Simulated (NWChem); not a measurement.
# the pair CH3F···SiHBr, step by step

We compute the energy (singlet CH4BrFSi, revPBE-D3(BJ)/3-21G), then the energy (singlet CH3F, revPBE-D3(BJ)/3-21G), then the energy (singlet SiHBr, revPBE-D3(BJ)/3-21G), then a single-point energy (singlet CH3F, revPBE-D3(BJ)/3-21G), then the energy (singlet SiHBr, revPBE-D3(BJ)/3-21G) of CH4BrFSi and its partners. 

The results are computed with NWChem 7.3.0.

## 1. The structure to begin with

The species is CH4BrFSi (8 atoms), meant as a singlet with charge 0. The two molecules were placed rigidly side by side, at 0.8 times their contact distance; the pair isn't optimised.

Bond lengths: C1–F2 1.376 Å, Si6–Br7 2.245 Å, C1–H3 1.092 Å, C1–H4 1.092 Å, C1–H5 1.092 Å, Si6–H8 1.527 Å. Angles: F2–C1–H3 109.1°, F2–C1–H4 109.1°, F2–C1–H5 109.1°, Br7–Si6–H8 94.0°, H3–C1–H4 109.9°, H3–C1–H5 109.9°, H4–C1–H5 109.9°.

## 2. A single-point energy at revPBE-D3(BJ)/3-21G (run 1)

Contents of ch4brfsi.nw:

```
echo
start ch4brfsi
title "CH4BrFSi"
memory 2200 mb

geometry noautosym nocenter noautoz
C       -0.050720       0.032900       0.007820
F        1.094080      -0.710500      -0.168580
H       -0.918720      -0.626900      -0.057980
H       -0.104820       0.796000      -0.771980
H       -0.019820       0.508500       0.990720
Si      -3.796210       1.160210       2.322710
Br      -2.368320       1.572920       0.640480
H       -4.422440      -0.051150       1.635230
end

basis spherical bse
* library 3-21G
end

dft
xc revpbe cpbe96
disp vdw 4
grid fine
convergence energy 1e-08
maxiter 100
mulliken
print low
end

task dft energy
```

Started as:

```bash
$ nwchem ch4brfsi.nw > ch4brfsi.out
```

Output:

```text
[...]
 d= 0,ls=0.0,diis     1  -2988.8424993873 -3.28D+03  4.09D-02  7.19D-01     0.9
[...]
 d= 0,ls=0.5,diis    50  -2988.9301559509 -9.39D-09  1.88D-06  1.93D-08    29.4
         Total DFT energy =    -2988.930155957920
      One electron energy =    -4743.270896829048
           Coulomb energy =     1591.922118356030
    Exchange-Corr. energy =     -129.241857288704
 Nuclear repulsion energy =      291.674045081184
    Dispersion correction =       -0.013565277380
[...]
      Total Density - Mulliken Population Analysis
     ---------------------------------------------
    Atom       Charge   Shell Charges
 -----------   ------   -------------------------------------------------------
    1 C    6     6.28   1.98  0.39  1.62  1.03  1.24
    2 F    9     9.30   1.98  0.45  2.48  1.55  2.83
    3 H    1     0.81   0.49  0.32
    4 H    1     0.81   0.49  0.32
    5 H    1     0.81   0.49  0.32
    6 Si  14    13.64   2.00  1.98  5.84  0.90  1.25  1.01  0.65
    7 Br  35    35.22   2.00  2.00  5.99  2.00  5.95  0.83  2.37  1.20  2.89 10.00
    8 H    1     1.13   0.44  0.69
[...]
```

Wall time 31 s (1 thread of Intel Xeon Platinum 8488C (Sapphire Rapids), shared host); peak memory 0.12 GiB.

## 3. CH3F: a single-point energy at revPBE-D3(BJ)/3-21G (run 2)

Contents of ch3f.nw:

```
start ch3f
title "CH3F"
memory total 2200 mb
geometry units au noautosym nocenter noautoz
  C     -0.09584691     0.06217199     0.01477766
  F      2.06751156    -1.34265041    -0.31857003
  H     -1.73612919    -1.18466931    -0.10956632
  H     -0.19808109     1.50422200    -1.45883077
  H     -0.03745437     0.96092573     1.87218947
end
basis spherical bse
  * library 3-21G
end
dft
  xc revpbe cpbe96
  disp vdw 4
  grid fine
  convergence energy 1e-08
  maxiter 100
  mulliken
  print low
end
task dft energy
```

Started as:

```bash
$ nwchem ch3f.nw > ch3f.out
```

Output:

```text
[...]
 d= 0,ls=0.0,diis     1   -138.8723853314 -1.76D+02  4.79D-02  4.58D-01     0.2
[...]
 d= 0,ls=0.0,diis     8   -138.9230871721  1.06D-10  1.54D-06  4.03D-09     0.9
         Total DFT energy =     -138.923087172068
      One electron energy =     -265.729530470728
           Coulomb energy =      106.278895501545
    Exchange-Corr. energy =      -16.919974387489
 Nuclear repulsion energy =       37.451250044898
    Dispersion correction =       -0.003727860295
[...]
      Total Density - Mulliken Population Analysis
     ---------------------------------------------
    Atom       Charge   Shell Charges
 -----------   ------   -------------------------------------------------------
    1 C    6     6.28   1.98  0.39  1.63  1.02  1.25
    2 F    9     9.29   1.98  0.45  2.48  1.55  2.82
    3 H    1     0.81   0.49  0.32
    4 H    1     0.81   0.49  0.32
    5 H    1     0.81   0.49  0.32
[...]
```

Wall time 1.4 s (1 thread of Intel Xeon Platinum 8488C (Sapphire Rapids), shared host); peak memory 0.12 GiB.

## 4. SiHBr: the energy at revPBE-D3(BJ)/3-21G (run 3)

Contents of nw.nw:

```
echo
start nw
title "BrHSi"
memory total 2200 mb
geometry units bohr noautosym nocenter noautoz
 Si    -7.17379721     2.19247915     4.38928577
 Br    -4.47547618     2.97238802     1.21033179
 H     -8.35720040    -0.09665949     3.09013685
end
basis spherical bse
 Si library 3-21G
 Br library 3-21G
 H library 3-21G
end
dft
 xc revpbe cpbe96
 disp vdw 4
 grid fine
 convergence energy 1e-08
 maxiter 100
 mulliken
 print low
end
task dft energy
```

Started as:

```bash
$ nwchem nw.nw > nw.out
```

Output:

```text
[...]
 d= 0,ls=0.0,diis     1  -2849.9721499671 -2.98D+03  3.66D-02  2.74D-01     0.3
[...]
 d= 0,ls=0.0,diis    10  -2850.0127893368 -2.13D-10  4.13D-07  6.13D-11     2.3
         Total DFT energy =    -2850.012789336817
      One electron energy =    -4223.420705717084
           Coulomb energy =     1358.742758598872
    Exchange-Corr. energy =     -112.303383678252
 Nuclear repulsion energy =      126.973476152703
    Dispersion correction =       -0.004934693055
[...]
      Total Density - Mulliken Population Analysis
     ---------------------------------------------
    Atom       Charge   Shell Charges
 -----------   ------   -------------------------------------------------------
    1 Si  14    13.65   2.00  1.98  5.84  0.90  1.26  1.01  0.66
    2 Br  35    35.22   2.00  2.00  5.99  2.00  5.95  0.83  2.36  1.20  2.89 10.00
    3 H    1     1.13   0.44  0.69
[...]
```

Run time: 2.9 s. Hardware: 1 thread of Intel Xeon Platinum 8488C (Sapphire Rapids), shared host; peak memory 0.12 GiB.

## 5. CH3F among ghost functions: a single-point energy at revPBE-D3(BJ)/3-21G (with ghost functions) (run 4)

Contents of ch3f.nw:

```
START ch3f
TITLE "CH3F"
memory 2200 mb
charge 0
GEOMETRY units angstroms noautosym nocenter noautoz
  C       -0.050720       0.032900       0.007820
  F        1.094080      -0.710500      -0.168580
  H       -0.918720      -0.626900      -0.057980
  H       -0.104820       0.796000      -0.771980
  H       -0.019820       0.508500       0.990720
  bqSi    -3.796210     1.160210     2.322710
  bqBr    -2.368320     1.572920     0.640480
  bqH     -4.422440    -0.051150     1.635230
END
BASIS spherical bse
  C library 3-21G
  F library 3-21G
  H library 3-21G
  bqSi library Si 3-21G
  bqBr library Br 3-21G
  bqH library H 3-21G
END
DFT
  xc revpbe cpbe96
  disp vdw 4
  grid fine
  convergence energy 1e-08
  maxiter 100
  mulliken
  noprint "final vectors analysis"
END
TASK dft energy
```

Started as:

```bash
$ nwchem ch3f.nw > ch3f.out
```

Output:

```text
[...]
          Wavefunction type:  closed shell.
          No. of atoms     :     8
          No. of electrons :    18
[...]
          Charge           :     0
          Spin multiplicity:     1
[...]
          AO basis - number of functions:    61
[...]
              XC Information
              --------------
                        RevPBE Exchange Functional  1.000
            Perdew 1991 LDA Correlation Functional  1.000 local
           PerdewBurkeErnz. Correlation Functional  1.000 non-local
[...]
 d= 0,ls=0.0,diis     1   -138.8731947758 -1.76D+02  1.87D-02  4.60D-01     0.9
[...]
 d= 0,ls=0.0,diis     8   -138.9239917636  1.11D-10  6.14D-07  4.22D-09     5.0
         Total DFT energy =     -138.923991763564
      One electron energy =     -265.716188580818
           Coulomb energy =      106.263069737671
    Exchange-Corr. energy =      -16.918397828373
 Nuclear repulsion energy =       37.451252768295
    Dispersion correction =       -0.003727860340
[...]
      Total Density - Mulliken Population Analysis
     ---------------------------------------------
    Atom       Charge   Shell Charges
 -----------   ------   -------------------------------------------------------
    1 C    6     6.27   1.98  0.39  1.63  1.02  1.24
    2 F    9     9.29   1.98  0.45  2.48  1.55  2.83
    3 H    1     0.81   0.49  0.32
    4 H    1     0.81   0.49  0.32
    5 H    1     0.81   0.49  0.32
    6 X    0     0.00  -0.00 -0.00 -0.00 -0.00 -0.00  0.00  0.00
    7 X    0     0.00  -0.00 -0.00 -0.00 -0.00  0.00 -0.00 -0.00  0.00  0.00  0.00
    8 X    0    -0.00   0.00 -0.00
[...]
```

It took 6 s on 1 thread of Intel Xeon Platinum 8488C (Sapphire Rapids), shared host; peak memory 0.12 GiB.

## 6. SiHBr among ghost functions: a single-point energy at revPBE-D3(BJ)/3-21G (with ghost functions) (run 5)

Contents of mol.nw:

```
start mol
title "BrHSi"
memory total 2200 mb
geometry noautosym nocenter noautoz
  Si      -3.796210       1.160210       2.322710
  Br      -2.368320       1.572920       0.640480
  H       -4.422440      -0.051150       1.635230
  bqC     -0.050720     0.032900     0.007820
  bqF      1.094080    -0.710500    -0.168580
  bqH     -0.918720    -0.626900    -0.057980
  bqH     -0.104820     0.796000    -0.771980
  bqH     -0.019820     0.508500     0.990720
end
basis "ao basis" spherical bse
  Si library 3-21G
  Br library 3-21G
  H library 3-21G
  bqC library C 3-21G
  bqF library F 3-21G
  bqH library H 3-21G
end
dft
  xc revpbe cpbe96
  disp vdw 4
  grid fine
  convergence energy 1e-08
  iterations 100
  mulliken
  noprint "final vectors analysis"
end
task dft
```

Started as:

```bash
$ nwchem mol.nw > mol.out
```

Output:

```text
[...]
          Wavefunction type:  closed shell.
          No. of atoms     :     8
          No. of electrons :    50
[...]
          Charge           :     0
          Spin multiplicity:     1
[...]
          AO basis - number of functions:    61
[...]
              XC Information
              --------------
                        RevPBE Exchange Functional  1.000
            Perdew 1991 LDA Correlation Functional  1.000 local
           PerdewBurkeErnz. Correlation Functional  1.000 non-local
[...]
 d= 0,ls=0.0,diis     1  -2849.9747945237 -2.98D+03  2.20D-02  2.77D-01     0.9
[...]
 d= 0,ls=0.0,diis    10  -2850.0155009871 -7.47D-10  7.77D-07  3.64D-10     5.7
         Total DFT energy =    -2850.015500987060
      One electron energy =    -4223.325652513420
           Coulomb energy =     1358.640169110442
    Exchange-Corr. energy =     -112.298568111574
 Nuclear repulsion energy =      126.973485220641
    Dispersion correction =       -0.004934693150
[...]
      Total Density - Mulliken Population Analysis
     ---------------------------------------------
    Atom       Charge   Shell Charges
 -----------   ------   -------------------------------------------------------
    1 Si  14    13.65   2.00  1.98  5.84  0.90  1.26  1.01  0.66
    2 Br  35    35.21   2.00  2.00  5.99  2.00  5.95  0.83  2.36  1.20  2.88 10.00
    3 H    1     1.13   0.44  0.69
    4 X    0    -0.01   0.00  0.00  0.00 -0.01 -0.01
    5 X    0    -0.00   0.00  0.00  0.00 -0.00 -0.00
    6 X    0     0.01  -0.00  0.01
    7 X    0     0.01   0.00  0.01
    8 X    0     0.01   0.00  0.01
[...]
```

It took 6.6 s on 1 thread of Intel Xeon Platinum 8488C (Sapphire Rapids), shared host; peak memory 0.12 GiB.

## 7. Outcome

| quantity | value |
| --- | --- |
| run 1, revPBE-D3(BJ)/3-21G: total energy | -2988.93016 Eh |
| run 1, revPBE-D3(BJ)/3-21G: dispersion energy | -35.62 kJ/mol |
| CH3F: total energy | -138.92309 Eh |
| CH3F: dispersion energy | -9.79 kJ/mol |
| SiHBr: total energy | -2850.01279 Eh |
| SiHBr: dispersion energy | -12.96 kJ/mol |
| CH3F among ghost functions: total energy | -138.92399 Eh |
| CH3F among ghost functions: dipole moment | 1.56 D |
| CH3F among ghost functions: dispersion energy | -9.79 kJ/mol |
| SiHBr among ghost functions: total energy | -2850.01550 Eh |
| SiHBr among ghost functions: dipole moment | 0.96 D |
| SiHBr among ghost functions: dispersion energy | -12.96 kJ/mol |
| interaction energy of the rigid parts CH3F and SiHBr (parts in their own basis; closest atoms 2.60 Å apart) | 0.156 eV |
| interaction energy of the rigid parts CH3F and SiHBr (parts in the whole basis, counterpoise; closest atoms 2.60 Å apart) | 0.254 eV |

**Reading.** The interaction energy of the rigid parts CH3F and SiHBr (parts in their own basis; closest atoms 2.60 Å apart) is 0.16 eV (15.0 kJ/mol): the parts repel at this shape. Without counterpoise this holds the superposition error of the basis. The interaction energy of the rigid parts CH3F and SiHBr (parts in the whole basis, counterpoise; closest atoms 2.60 Å apart) is 0.25 eV (5.9 kcal/mol): the parts repel at this shape. The basis-set superposition error is 9.5 kJ/mol. Mulliken charges (run 1, revPBE-D3(BJ)/3-21G) run from -0.30 on F2 to +0.36 on Si6. Mulliken charges (SiHBr) run from -0.22 on Br2 to +0.35 on Si1; they depend strongly on the basis.
